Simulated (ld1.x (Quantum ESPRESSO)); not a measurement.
**Strontium: generating and testing a PAW potential**

Task: generate the file, and judge it by its errors in other configurations, its logarithmic derivatives, its ghosts and its cutoff.

The numbers are computed with ld1.x (Quantum ESPRESSO) 7.5 (PBE, scalar-relativistic, spin-unpolarised reference atom).

## (1) Settings

The settings as typed:

```
element                 : strontium (Sr, Z = 38)
type                    : PAW
frozen core             : [Ar] 3d10
valence charge          : 10
reference configuration : 4s2 4p6 4d0 5s2 5p0
partial waves           : 4s (bound): rcut 1.75, rcutus 2.35 bohr; 5s (bound): rcut 1.75, rcutus 2.35 bohr; 4p (bound): rcut 2.35, rcutus 2.75 bohr; 5p (bound, empty): rcut 2.35, rcutus 2.75 bohr; 4d (bound, empty): rcut 2.50, rcutus 2.80 bohr; 4d channel at 1.7 Ry: rcut 2.50, rcutus 2.80 bohr; 4f channel at 0.2 Ry: rcut 1.55, rcutus 2.10 bohr; 4f channel at 1.85 Ry: rcut 1.55, rcutus 2.10 bohr
local potential         : all-electron potential smoothed inside 2.40 bohr (lloc = -1)
core correction         : Bessel-smoothed model core inside 1.90 bohr
augmentation charge     : BESSEL, radius 1.70 bohr
```

An earlier all-electron run gives the scale for the radii.

All-electron outer shells of the reference configuration (PBE, scalar-relativistic, ld1.x):

```tsv
shell	level (eV)	outermost node (bohr)	outermost maximum (bohr)
3p	-256.15	0.19	0.43
3d	-128.02	–	0.38
4s	-40.90	0.59	1.19
4p	-22.82	0.61	1.33
5s	-3.53	1.65	3.72
5p	-1.28	1.96	4.83
4d	-1.28	0.65	2.12
```

## (2) Generation

The input, Sr.in:

```
 &input
   title='Sr', zed=38., rel=1, dft='PBE', iswitch=3,
   config='[Kr] 4d0 4f-2 5s2 5p0',
   nld=4, rlderiv=3.05, eminld=-5.0, emaxld=5.0, deld=0.02
 /
 &inputp
   pseudotype=3, lpaw=.true., tm=.true., lloc=-1, rcloc=2.40,
   nlcc=.true., new_core_ps=.true., rcore=1.90,
   which_augfun='BESSEL', rmatch_augfun=1.70,
   file_pseudopw='Sr.UPF', file_wfcaegen='ae.wfc', file_wfcncgen='nc.wfc', file_beta='beta', file_chi='chi', file_wfcusgen='us.wfc'
 /
8
4S  1  0   2.00   0.00  1.75  2.35  0.0
5S  2  0   2.00   0.00  1.75  2.35  0.0
4P  2  1   6.00   0.00  2.35  2.75  0.0
5P  3  1   0.00   0.00  2.35  2.75  0.0
4D  3  2   0.00   0.00  2.50  2.80  0.0
4D  3  2   0.00   1.70  2.50  2.80  0.0
4F  4  3  -2.00   0.20  1.55  2.10  0.0
4F  4  3  -2.00   1.85  1.55  2.10  0.0
 &test
   configts(1)='4s2 4p6 4d0 5s2 5p0'
 /
```

Launch:

```bash
$ ld1.x < Sr.in > Sr.out
```

Output in Sr.out (without the banner and most projector matrices):

```text
     Program LD1 v.7.5
     --------------------------- All-electron run ----------------------------

     Sr
     scalar relativistic calculation

     atomic number is 38.00
     dft =PBE   lsd =0 sic =0 latt =0  beta=0.20 tr2=1.0E-14
     Exchange-correlation= PBE
                           (   1   4   3   4   0   0   0)
     mesh =1221 r(mesh) = 100.72700 a.u. xmin = -7.00 dx = 0.01250
     1 Ry =  13.60569312 eV, c = 137.03599908

     n l     nl                  e(Ry)          e(Ha)          e(eV)
     1 0     1S 1( 2.00)     -1171.3786      -585.6893    -15937.4181
     2 0     2S 1( 2.00)      -158.6122       -79.3061     -2158.0285
     2 1     2P 1( 6.00)      -140.9331       -70.4665     -1917.4921
     3 0     3S 1( 2.00)       -24.5324       -12.2662      -333.7798
     3 1     3P 1( 6.00)       -18.8270        -9.4135      -256.1538
     4 0     4S 1( 2.00)        -3.0061        -1.5030       -40.9001
     4 1     4P 1( 6.00)        -1.6774        -0.8387       -22.8219
     3 2     3D 1(10.00)        -9.4090        -4.7045      -128.0157
     4 2     4D 1( 0.00)        -0.0942        -0.0471        -1.2814
     5 0     5S 1( 2.00)        -0.2592        -0.1296        -3.5260
     5 1     5P 1( 0.00)        -0.0944        -0.0472        -1.2843

     final scf error:  6.2E-15 reached in  32 iterations

     Etot =   -6358.990249 Ry,   -3179.495124 Ha,  -86518.469900 eV

     Ekin =    6521.055645 Ry,    3260.527822 Ha,   88723.481941 eV
     Encl =  -15314.343636 Ry,   -7657.171818 Ha, -208362.259894 eV
     Eh   =    2644.142363 Ry,    1322.071181 Ha,   35975.389561 eV
     Exc  =    -209.844620 Ry,    -104.922310 Ha,   -2855.081508 eV

     normalization and overlap integrals

     s(1S/1S) =  1.000000  <r> =   0.0392  <r2> =    0.0021  r(max) =   0.0257
     s(2S/2S) =  1.000000  <r> =   0.1725  <r2> =    0.0351  r(max) =   0.1459
     s(2P/2P) =  1.000000  <r> =   0.1504  <r2> =    0.0277  r(max) =   0.1165
     s(3S/3S) =  1.000000  <r> =   0.4920  <r2> =    0.2779  r(max) =   0.4382
     s(3P/3P) =  1.000000  <r> =   0.4985  <r2> =    0.2901  r(max) =   0.4328
     s(4S/4S) =  1.000000  <r> =   1.3570  <r2> =    2.0936  r(max) =   1.1911
     s(4P/4P) =  1.000000  <r> =   1.5674  <r2> =    2.8342  r(max) =   1.3330
     s(3D/3D) =  1.000000  <r> =   0.4983  <r2> =    0.3028  r(max) =   0.3772
     s(4D/4D) =  1.000000  <r> =   3.5366  <r2> =   16.3130  r(max) =   2.1168
     s(5S/5S) =  1.000000  <r> =   4.3329  <r2> =   21.4037  r(max) =   3.7151
     s(5P/5P) =  1.000000  <r> =   5.9219  <r2> =   40.4549  r(max) =   4.8303

     ------------------------ End of All-electron run ------------------------

     --------------------- Generating PAW atomic setup --------------------

      Generating local potential from pseudized AE potential:
      Matching radius rcloc =   2.4000

      Local pseudo, rcloc= 2.429 Estimated cut-off energy=     4.21 Ry

      Computing core charge for nlcc:

       r > 1.92 : true rho core
      Core charge pseudized with two Bessel functions
      Integrated core pseudo-charge :   0.24
      Wfc-us  4S rcutus= 2.369  Estimated cut-off energy=     9.91 Ry
      Wfc-us  5S rcutus= 2.369  Estimated cut-off energy=    20.27 Ry
      Wfc-us  4P rcutus= 2.752  Estimated cut-off energy=    11.36 Ry
      Wfc-us  5P rcutus= 2.752  Estimated cut-off energy=    21.37 Ry
      Wfc-us  4D rcutus= 2.822  Estimated cut-off energy=    14.12 Ry
      Wfc-us  4D rcutus= 2.822  Estimated cut-off energy=    26.58 Ry
      Wfc-us  4F rcutus= 2.091  Estimated cut-off energy=    32.42 Ry
      Wfc-us  4F rcutus= 2.091  Estimated cut-off energy=    34.30 Ry

     Required augmentation: BESSEL   radius:    1.700000
     Suggested rho cutoff for augmentation:  52.77 Ry

     Estimated PAW energy = -260.130988 Ryd

     The PAW screened D coefficients
     1.02448     1.19138     0.00000     0.00000     0.00000     0.00000
     0.00000     0.00000
     1.19138     0.52969     0.00000     0.00000     0.00000     0.00000
     0.00000     0.00000
     0.00000     0.00000    -0.91006     0.15328     0.00000     0.00000
     0.00000     0.00000
     0.00000     0.00000     0.15328    -0.06253     0.00000     0.00000
     0.00000     0.00000
     0.00000     0.00000     0.00000     0.00000    -0.10711    -0.06285
     0.00000     0.00000
     0.00000     0.00000     0.00000     0.00000    -0.06285    -0.95395
     0.00000     0.00000
     0.00000     0.00000     0.00000     0.00000     0.00000     0.00000
    -0.11247    -0.13518
     0.00000     0.00000     0.00000     0.00000     0.00000     0.00000
    -0.13518    -0.14970

     The PAW descreened D coefficients (US)
     0.55102    -0.24389     0.00000     0.00000     0.00000     0.00000
     0.00000     0.00000
    -0.24389    -0.49339     0.00000     0.00000     0.00000     0.00000
     0.00000     0.00000
     0.00000     0.00000     1.87064    -0.65882     0.00000     0.00000
     0.00000     0.00000
     0.00000     0.00000    -0.65882    -1.01169     0.00000     0.00000
     0.00000     0.00000
     0.00000     0.00000     0.00000     0.00000     0.47635    -0.38107
     0.00000     0.00000
     0.00000     0.00000     0.00000     0.00000    -0.38107    -2.79956
     0.00000     0.00000
     0.00000     0.00000     0.00000     0.00000     0.00000     0.00000
    -0.09454    -0.07972
     0.00000     0.00000     0.00000     0.00000     0.00000     0.00000
    -0.07972    -0.03986

     ------------------- End of pseudopotential generation -------------------

     [... the all-electron block is printed once more ...]


     Computing logarithmic derivative in   3.06082
     Computing logarithmic derivative in   3.06082
     Computing the partial wave expansion
     R is outside the sphere for l=    0 j= 0.00
     R is outside the sphere for l=    0 j= 0.00
     R is outside the sphere for l=    1 j= 0.00
     R is outside the sphere for l=    1 j= 0.00
     R is outside the sphere for l=    2 j= 0.00
     R is outside the sphere for l=    2 j= 0.00
     R is outside the sphere for l=    3 j= 0.00
     R is outside the sphere for l=    3 j= 0.00

     ---------------------- Testing the pseudopotential ----------------------

     Sr
     scalar relativistic calculation

     atomic number is 38.00   valence charge is 10.00
     dft = SLA  PW   PBX  PBC   lsd =0 sic =0 latt =0  beta=0.20 tr2=1.0E-14
     mesh =1221 r(mesh) = 100.72700 xmin = -7.00 dx = 0.01250

     n l     nl             e AE (Ry)        e PS (Ry)    De AE-PS (Ry)
     1 0     4S   1( 2.00)       -3.00610       -3.00606       -0.00004
     2 1     4P   1( 6.00)       -1.67738       -1.67735       -0.00004
     3 2     4D   1( 0.00)       -0.09418       -0.09417       -0.00001
     2 0     5S   1( 2.00)       -0.25916       -0.25915       -0.00000
     3 1     5P   1( 0.00)       -0.09440       -0.09440       -0.00000

     eps = 4.1E-15  iter =  6

     Etot =   -6358.990249 Ry,   -3179.495124 Ha,  -86518.469900 eV
     Etotps =  -260.130973 Ry,    -130.065487 Ha,   -3539.262193 eV

     Ekin =      93.482200 Ry,      46.741100 Ha,    1271.890127 eV
     Encl =    -191.222390 Ry,     -95.611195 Ha,   -2601.713163 eV
     Ehrt =      47.453953 Ry,      23.726977 Ha,     645.643929 eV
     Ecxc =    -209.844736 Ry,    -104.922368 Ha,   -2855.083086 eV
     (Ecc =      -0.125487 Ry,      -0.062744 Ha,      -1.707341 eV)

     ---------------------- End of pseudopotential test ----------------------
```

Run time: 6 s. Hardware: 1 thread of Intel Xeon Platinum 8375C at 2.90GHz, shared host. This counts the later configuration tests of the new file too.

Partial waves on a coarse radial grid (AE all-electron, PS pseudo):

```
r (bohr)    4s AE   4s PS
   0.140   0.2875  0.2144
   0.280  -0.3614  0.4180
   0.420  -0.4714  0.6009
   0.560  -0.1085  0.7547
   0.700   0.3352  0.8733
   0.840   0.6798  0.9530
   0.980   0.8876  0.9929
   1.120   0.9767  0.9950
   1.260   0.9787  0.9634
   1.400   0.9245  0.9044
   1.540   0.8389  0.8251
   1.680   0.7397  0.7337
   1.820   0.6385  0.6375
   1.960   0.5424  0.5431
   2.100   0.4552  0.4557
   2.240   0.3782  0.3783
   2.380   0.3119  0.3119
   2.520   0.2555  0.2555
   2.660   0.2084  0.2084
   2.800   0.1692  0.1692
   2.940   0.1369  0.1369
   3.080   0.1105  0.1105
   3.220   0.0891  0.0891
   3.360   0.0716  0.0716
   3.500   0.0575  0.0575
   3.640   0.0461  0.0461
```

(Continued in part 2 of 2.)
